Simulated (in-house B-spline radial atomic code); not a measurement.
# Mc²⁺: excited configurations, part 2 of 2

How much energy does it take to promote electrons of Mc²⁺ to other shells? Each configuration is solved by itself and compared with the reference.

Calculated with an in-house B-spline radial atomic code; Dirac-Coulomb Hartree-Fock. How much energy does it take to promote electrons of Mc²⁺ to other shells? Each configuration is solved by itself and compared with the reference.

### Step 5. Run with [Rn] 5f14 6d9 7s2 7p1 11p1

Settings, as recorded:

```ini
Z = 115
electrons = 113.0
configuration = [Rn] 5f14 6d9 7s2 7p1 11p1
hamiltonian = dirac
method = hf
spin_polarised = False
nucleus = fermi
rms_radius = 6.103572572549927
mass_number = 290
atomic_mass = 290.196235
speed_of_light = 137.035999084
```

Results of the run:

```text
{
  "status": "converged",
  "scf [iteration, energy, orbital gradient]": [
    [1, -50933.9762171, 4.56],
    [2, -50945.3889272, 0.362],
    [3, -50945.9348578, 0.142],
    [4, -50946.0057377, 0.059],
    [5, -50946.016158, 0.0116],
    [6, -50946.0169995, 0.00101],
    [7, -50946.0170072, 9.68e-05],
    [8, -50946.0170073, 2.26e-05],
    [9, -50946.0170073, 2.51e-06],
    [10, -50946.0170073, 5.51e-07]
  ],
  "energy [hartree]": {"total": -50946.0170073, "kinetic": 75010.1113034, "nuclear": -143091.925146, "coulomb": 17845.6182291, "exact_exchange": -709.821393431},
  "breit [hartree]": {"gaunt": 98.72701, "retardation": -9.879205, "frequency_dependence": -2.863437},
  "qed [hartree]": {"uehling": -38.01832, "wichmann_kroll": 2.43259},
  "recoil [hartree]": 0.04437532,
  "orbitals [hartree, bohr; first row names the columns]": [
    ["name", "occ", "eps", "<r>"],
    ["1s1/2", 2.0, -7608.8387, 0.0093173],
    ["2s1/2", 2.0, -1576.7409, 0.038163],
    ["2p1/2", 2.0, -1537.8967, 0.029335],
    ["2p3/2", 4.0, -1072.8477, 0.043264],
    ["3s1/2", 2.0, -430.33698, 0.10166],
    ["3p1/2", 2.0, -411.03065, 0.093692],
    ["3p3/2", 4.0, -297.32238, 0.11844],
    ["3d3/2", 4.0, -266.94107, 0.10091],
    ["3d5/2", 6.0, -248.31451, 0.10753],
    ["4s1/2", 2.0, -127.70029, 0.21836],
    ["4p1/2", 2.0, -118.07784, 0.21359],
    ["4p3/2", 4.0, -85.114112, 0.25761],
    ["4d3/2", 4.0, -70.095487, 0.24886],
    ["4d5/2", 6.0, -64.912214, 0.26044],
    ["5s1/2", 2.0, -35.842915, 0.43252],
    ["5p1/2", 2.0, -31.396903, 0.43852],
    ["5p3/2", 4.0, -21.85597, 0.52247],
    ["4f5/2", 6.0, -45.271495, 0.23953],
    ["4f7/2", 8.0, -43.751588, 0.24489],
    ["5d3/2", 4.0, -15.286758, 0.54999],
    ["5d5/2", 6.0, -13.933054, 0.57454],
    ["6s1/2", 2.0, -8.3514702, 0.87148],
    ["6p1/2", 2.0, -6.6045308, 0.92203],
    ["6p3/2", 4.0, -4.3695711, 1.1355],
    ["5f5/2", 6.0, -5.9655943, 0.64956],
    ["5f7/2", 8.0, -5.6644426, 0.66434],
    ["6d3/2", 3.6, -2.1960865, 1.37],
    ["6d5/2", 5.4, -2.0053679, 1.453],
    ["7s1/2", 2.0, -1.7826504, 1.9462],
    ["7p1/2", 0.33333, -1.355557, 2.2169],
    ["7p3/2", 0.66667, -1.0249495, 2.7664],
    ["11p1/2", 0.33333, -0.11274588, 19.935],
    ["11p3/2", 0.66667, -0.10507784, 21.491]
  ],
  "sum_r [bohr^k]": {"-1": 1245.458, "1": 77.135, "2": 551.4976},
  "energy_minus_base [hartree]": 1.48185696
}
```

Run time: 3.6 s. Hardware: 1 thread, shared host.

### Step 6. [Xe] 4f14 5d9 5f14 6s2 6p6 6d10 7s2 7p2

Changes to the settings of step 5:

```diff
@@ -2,3 +2,3 @@
 electrons = 113.0
-configuration = [Rn] 5f14 6d9 7s2 7p1 11p1
+configuration = [Xe] 4f14 5d9 5f14 6s2 6p6 6d10 7s2 7p2
 hamiltonian = dirac
```

Results of the run:

```text
{
  "status": "converged",
  "scf [iteration, energy, orbital gradient]": [
    [1, -50922.1420114, 4.56],
    [2, -50933.8565376, 0.36],
    [3, -50934.6105588, 0.147],
    [4, -50934.6995599, 0.0608],
    [5, -50934.7114975, 0.0131],
    [6, -50934.7126426, 0.00095],
    [7, -50934.7126599, 0.000279],
    [8, -50934.7126618, 5.21e-05],
    [9, -50934.7126618, 5.97e-06],
    [10, -50934.7126618, 6.96e-07]
  ],
  "energy [hartree]": {"total": -50934.7126618, "kinetic": 75000.3076059, "nuclear": -143060.061898, "coulomb": 17832.9808529, "exact_exchange": -707.939222526},
  "breit [hartree]": {"gaunt": 98.70999, "retardation": -9.876368, "frequency_dependence": -2.863869},
  "qed [hartree]": {"uehling": -38.02042, "wichmann_kroll": 2.432728},
  "recoil [hartree]": 0.04439436,
  "orbitals [hartree, bohr; first row names the columns]": [
    ["name", "occ", "eps", "<r>"],
    ["1s1/2", 2.0, -7609.1338, 0.0093173],
    ["2s1/2", 2.0, -1577.0395, 0.038162],
    ["2p1/2", 2.0, -1538.1973, 0.029335],
    ["2p3/2", 4.0, -1073.142, 0.043263],
    ["3s1/2", 2.0, -430.59125, 0.10166],
    ["3p1/2", 2.0, -411.28931, 0.093687],
    ["3p3/2", 4.0, -297.56952, 0.11843],
    ["3d3/2", 4.0, -267.19478, 0.10091],
    ["3d5/2", 6.0, -248.56497, 0.10752],
    ["4s1/2", 2.0, -127.91389, 0.21834],
    ["4p1/2", 2.0, -118.29055, 0.21357],
    ["4p3/2", 4.0, -85.318768, 0.25756],
    ["4d3/2", 4.0, -70.295232, 0.24903],
    ["4d5/2", 6.0, -65.109333, 0.26063],
    ["5s1/2", 2.0, -35.957288, 0.43174],
    ["5p1/2", 2.0, -31.490067, 0.43754],
    ["5p3/2", 4.0, -21.890488, 0.52086],
    ["4f5/2", 6.0, -45.480137, 0.23941],
    ["4f7/2", 8.0, -43.959276, 0.24476],
    ["5d3/2", 3.6, -15.358324, 0.5498],
    ["5d5/2", 5.4, -13.993126, 0.57415],
    ["5f5/2", 6.0, -5.959748, 0.6429],
    ["5f7/2", 8.0, -5.6511165, 0.657],
    ["6s1/2", 2.0, -8.2608214, 0.86527],
    ["6p1/2", 2.0, -6.5031757, 0.91418],
    ["6p3/2", 4.0, -4.21129, 1.1231],
    ["6d3/2", 4.0, -1.9767995, 1.3506],
    ["6d5/2", 6.0, -1.7714092, 1.4341],
    ["7s1/2", 2.0, -1.5496747, 1.9572],
    ["7p1/2", 0.66667, -1.107769, 2.2392],
    ["7p3/2", 1.3333, -0.79056639, 2.8646]
  ],
  "sum_r [bohr^k]": {"-1": 1245.181, "1": 59.38826, "2": 70.68754},
  "energy_minus_base [hartree]": 12.7862024
}
```

It took 1.7 s on 1 thread, shared host.

### Step 7. Run with [Xe] 4f14 5d10 5f14 6s2 6p5 6d10 6g1 7s2 7p1

Changes to the settings of step 6:

```diff
@@ -2,3 +2,3 @@
 electrons = 113.0
-configuration = [Xe] 4f14 5d9 5f14 6s2 6p6 6d10 7s2 7p2
+configuration = [Xe] 4f14 5d10 5f14 6s2 6p5 6d10 6g1 7s2 7p1
 hamiltonian = dirac
```

Results of the run:

```text
{
  "status": "converged",
  "scf [iteration, energy, orbital gradient]": [
    [1, -50930.6227977, 4.58],
    [2, -50942.3730475, 0.354],
    [3, -50942.9775891, 0.143],
    [4, -50943.0577159, 0.0598],
    [5, -50943.0691301, 0.012],
    [6, -50943.070113, 0.000971],
    [7, -50943.0701231, 9.2e-05],
    [8, -50943.0701233, 4.56e-05],
    [9, -50943.0701234, 4.21e-06],
    [10, -50943.0701234, 4.41e-07]
  ],
  "energy [hartree]": {"total": -50943.0701234, "kinetic": 75003.9195322, "nuclear": -143072.679229, "coulomb": 17834.9145639, "exact_exchange": -709.224990375},
  "breit [hartree]": {"gaunt": 98.71053, "retardation": -9.877216, "frequency_dependence": -2.862448},
  "qed [hartree]": {"uehling": -38.0171, "wichmann_kroll": 2.432485},
  "recoil [hartree]": 0.04439179,
  "orbitals [hartree, bohr; first row names the columns]": [
    ["name", "occ", "eps", "<r>"],
    ["1s1/2", 2.0, -7608.9903, 0.0093173],
    ["2s1/2", 2.0, -1576.8625, 0.038162],
    ["2p1/2", 2.0, -1538.0218, 0.029335],
    ["2p3/2", 4.0, -1072.9657, 0.043264],
    ["3s1/2", 2.0, -430.4467, 0.10166],
    ["3p1/2", 2.0, -411.13929, 0.093692],
    ["3p3/2", 4.0, -297.43114, 0.11844],
    ["3d3/2", 4.0, -267.05197, 0.10091],
    ["3d5/2", 6.0, -248.42518, 0.10753],
    ["4s1/2", 2.0, -127.80738, 0.21836],
    ["4p1/2", 2.0, -118.18379, 0.2136],
    ["4p3/2", 4.0, -85.219842, 0.25762],
    ["4d3/2", 4.0, -70.20486, 0.24885],
    ["4d5/2", 6.0, -65.021654, 0.26043],
    ["5s1/2", 2.0, -35.943705, 0.43252],
    ["5p1/2", 2.0, -31.496592, 0.43879],
    ["5p3/2", 4.0, -21.953582, 0.5229],
    ["4f5/2", 6.0, -45.380519, 0.23953],
    ["4f7/2", 8.0, -43.860779, 0.24488],
    ["5d3/2", 4.0, -15.386434, 0.54896],
    ["5d5/2", 6.0, -14.034161, 0.57346],
    ["5f5/2", 6.0, -6.0575075, 0.64816],
    ["5f7/2", 8.0, -5.7576169, 0.66277],
    ["6s1/2", 2.0, -8.3669874, 0.86905],
    ["6p1/2", 1.6667, -6.6664781, 0.91996],
    ["6p3/2", 3.3333, -4.4329467, 1.1302],
    ["6d3/2", 4.0, -2.2062518, 1.3623],
    ["6d5/2", 6.0, -2.0047276, 1.445],
    ["6g7/2", 0.44444, -0.12538638, 14.576],
    ["6g9/2", 0.55556, -0.1254183, 14.569],
    ["7s1/2", 2.0, -1.7794745, 1.9335],
    ["7p1/2", 0.33333, -1.348344, 2.1926],
    ["7p3/2", 0.66667, -1.0086639, 2.7382]
  ],
  "sum_r [bohr^k]": {"-1": 1245.291, "1": 70.90366, "2": 300.7097},
  "energy_minus_base [hartree]": 4.42874091
}
```

Run time: 2.2 s. Hardware: 1 thread, shared host.

### Step 8. All configurations in order

The summary covers parts 1 to 2.

| net move | configuration | energy above the reference (eV) | largest <r> (bohr) |
| --- | --- | --- | --- |
| 6d → 8s | [Rn] 5f14 6d9 7s2 7p1 8s1 | 29.148 | 4.55 |
| 6d → 11p | [Rn] 5f14 6d9 7s2 7p1 11p1 | 40.323 | 21.5 |
| 6p → 6g | [Xe] 4f14 5d10 5f14 6s2 6p5 6d10 6g1 7s2 7p1 | 120.51 | 14.6 |
| 5d → 7p | [Xe] 4f14 5d9 5f14 6s2 6p6 6d10 7s2 7p2 | 347.93 | 2.86 |
| 5d → 8p | [Xe] 4f14 5d9 5f14 6s2 6p6 6d10 7s2 7p1 8p1 | 361.50 | 6.16 |
| 5d → 7g | [Xe] 4f14 5d9 5f14 6s2 6p6 6d10 7s2 7p1 7g1 | 369.54 | 21.1 |

Quantum defects of the promoted electron, δ = n − ζ/√(−2ε) with ζ = 3 and ε its orbital energy in hartree:

| promotion | δ |
| --- | --- |
| 6d → 8s | 5.053 |
| 6d → 11p | 4.534 |
| 5d → 8p | 4.725 |

**Reading.** The lowest of them is 6d → 8s at 29.148 eV and the highest 5d → 7g at 369.54 eV. Koopmans' estimate of the ionisation threshold is 20.134 eV; 6 configurations exceed it by over 2 % and could autoionise. Two partly filled shells share a symmetry and can mix in the average, which may lower the energy, for: 6d → 11p; 6p → 6g; 5d → 8p. These are averages over configurations, without correlation, not spectroscopic levels.
